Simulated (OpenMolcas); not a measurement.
# O, step by step

Wanted: a series of 9 runs (ROHF/cc-pVDZ, CASSCF(6,4)/cc-pVDZ, CASPT2(6,4)/cc-pVDZ, CASPT2[IPEA 0](6,4)/cc-pVDZ, SC-NEVPT2(6,4)/cc-pVDZ, PC-NEVPT2(6,4)/cc-pVDZ, MC-PDFT[tPBE](6,4)/cc-pVDZ, MC-PDFT[ftPBE](6,4)/cc-pVDZ, and more) of O. 

The results are computed with OpenMolcas 26.06.

88 further runs of the same task are left out: 88 set aside as unsound or not needed.

**1. The energy at ROHF/cc-pVDZ (run 1)**

step1.inp reads:

```
&GATEWAY
 BasLib=$CurrDir
 BasisSet
 O.cc-pVDZ....
 O1 0.000000 0.000000 0.000000 angstrom
 End of Basis

&SEWARD

&SCF
 UHF
 Spin=3
 PrOrbitals=1 1

&RASSCF
 FileOrb=$Project.UnaOrb
 Spin=3
 Nactel=2 0 0
 Inactive=3
 Ras2=2
 OutOrbitals=Canonical
 OrbListing=Nothing
```

The basis set cc-pVDZ is read from a file made from the Basis Set Exchange's data (not shown).

Command:

```console
export MOLCAS_MEM=1860
pymolcas step1.inp > step1.log
```

The program printed:

```text
--- Start Module: gateway ---
[...]
--- Stop Module: gateway /rc=_RC_ALL_IS_WELL_ ---
[...]
      Basis functions           14
[...]
--- Start Module: scf ---
[...]
       Convergence after  20 Iterations
[...]
::    Total SCF energy                                -74.7921660583
[...]
      Total spin, S                                     1.0014548892
[...]
--- Stop Module: scf /rc=_RC_ALL_IS_WELL_ ---
[...]
--- Start Module: rasscf ---
[...]
      Number of active orbitals                  2
[...]
      Spin quantum number                      1.0
[...]
      Active orbitals                            2
[...]
      Number of CSFs                             1
[...]
      Number of root(s) required                 1
[...]
      Convergence after  7 iterations
[...]
      printout of CI-coefficients larger than  0.05 for root  1
      energy=     -74.787513
      conf/sym  11     Coeff  Weight
             1  uu   1.00000 1.00000
      Natural orbitals and occupation numbers for root  1
      sym 1:   1.000000   1.000000
      ************************************************************************************************************************
      *                                                    Final results                                                     *
[...]
::    RASSCF root number  1 Total energy:    -74.78751307
[...]
      Total electronic charge=    8.000000
      Total            charge=   -0.000000
[...]
      Dipole Moment (debye):
      Origin of the operator (angstrom)=    0.0000    0.0000    0.0000
                   X= -2.1110E-16               Y=  7.3574E-17               Z=  3.0530E-16           Total=  3.7840E-16
      Quadrupole Moment (debye*angstrom):
[...]
--- Stop Module: rasscf /rc=_RC_ALL_IS_WELL_ ---
[...]
```

It took 4.2 s on 1 thread of AMD EPYC 7R43 (Zen 3), shared host; peak memory 0.37 GiB.

**2. The O atom: the energy at CASSCF(6,4)/cc-pVDZ (run 2)**

step2.inp reads:

```
* O CASSCF

&gateway
  baslib = $CurrDir
  basisset
  O.cc-pVDZ....
  O1 0.000000 0.000000 0.000000 angstrom
  End of Basis

&seward

&rasscf
  fileorb = $CurrDir/step1.RasOrb
  spin = 3
  nactel = 6 0 0
  inactive = 1
  ras2 = 4
  orblisting = Nothing
```

The basis set cc-pVDZ is read from a file made from the Basis Set Exchange's data (not shown).

Run the same way, it converges to -74.78751 Eh (log not shown).

Runs 3 to 8 aren't shown in full; the table further down has their settings and results.

**3. The O atom: a single-point energy at MRCI(6,4)/cc-pVDZ (run 9)**

step9.input reads:

```
&GATEWAY
 BASLIB = $CurrDir
 BASISSET
 O.cc-pVDZ....
 O1 0.000000 0.000000 0.000000 angstrom
 End of Basis

&SEWARD

&RASSCF
 FILEORB = $CurrDir/step2.RasOrb
 SPIN = 3
 NACTEL = 6 0 0
 INACTIVE = 1
 RAS2 = 4
 ORBLISTING = Nothing

&MOTRA
 LUMORB
 FROZEN = 1

&GUGA
 ELECTRONS = 6
 SPIN = 3
 INACTIVE = 0
 ACTIVE = 4
 CIALL = 1

&MRCI
 SDCI
```

The basis set cc-pVDZ is read from a file made from the Basis Set Exchange's data (not shown).

Run the same way, it converges to -74.90738 Eh (log not shown).

**4. Overview of the runs**

| run | level | active rule | inactive | energy (Eh) | dipole moment (D) of the reference | wall time |
| --- | --- | --- | --- | --- | --- | --- |
| 1 | ROHF/cc-pVDZ | – | – | -74.787513 | 0.00 | 4.2 s |
| 2 | CASSCF(6,4)/cc-pVDZ | full valence | 1 | -74.787513 | 0.00 | 2.9 s |
| 3 | CASPT2(6,4)/cc-pVDZ | full valence | 1 | -74.897766 | 0.00 | 2.8 s |
| 4 | CASPT2[IPEA 0](6,4)/cc-pVDZ | full valence | 1 | -74.901541 | 0.00 | 2.8 s |
| 5 | SC-NEVPT2(6,4)/cc-pVDZ | full valence | 1 | -74.885604 | 0.00 | 3 s |
| 6 | PC-NEVPT2(6,4)/cc-pVDZ | full valence | 1 | -74.885790 | 0.00 | 2.9 s |
| 7 | MC-PDFT[tPBE](6,4)/cc-pVDZ | full valence | 1 | -74.970751 | 0.00 | 3.3 s |
| 8 | MC-PDFT[ftPBE](6,4)/cc-pVDZ | full valence | 1 | -74.994677 | 0.00 | 3.3 s |
| 9 | MRCI(6,4)/cc-pVDZ | full valence | 1 | -74.907381 | 0.00 | 3.3 s |

**5. Results**

```
                                     quantity         value
                  O atom, run 9: total energy  -74.90738 Eh
O atom, run 9: dipole moment (CASSCF density)        0.00 D
```

**Reading.** Below the ROHF energy at the same shape and in the same basis (cc-pVDZ): CASSCF(6,4) +0.0 mEh; CASPT2(6,4) -110.3 mEh; CASPT2[IPEA 0](6,4) -114.0 mEh; SC-NEVPT2(6,4) -98.1 mEh; PC-NEVPT2(6,4) -98.3 mEh; MRCI(6,4) -119.9 mEh. Active-space methods hold only the correlation inside their space unless a perturbation or CI step follows. All runs together took 29 s, the longest 4.2 s.
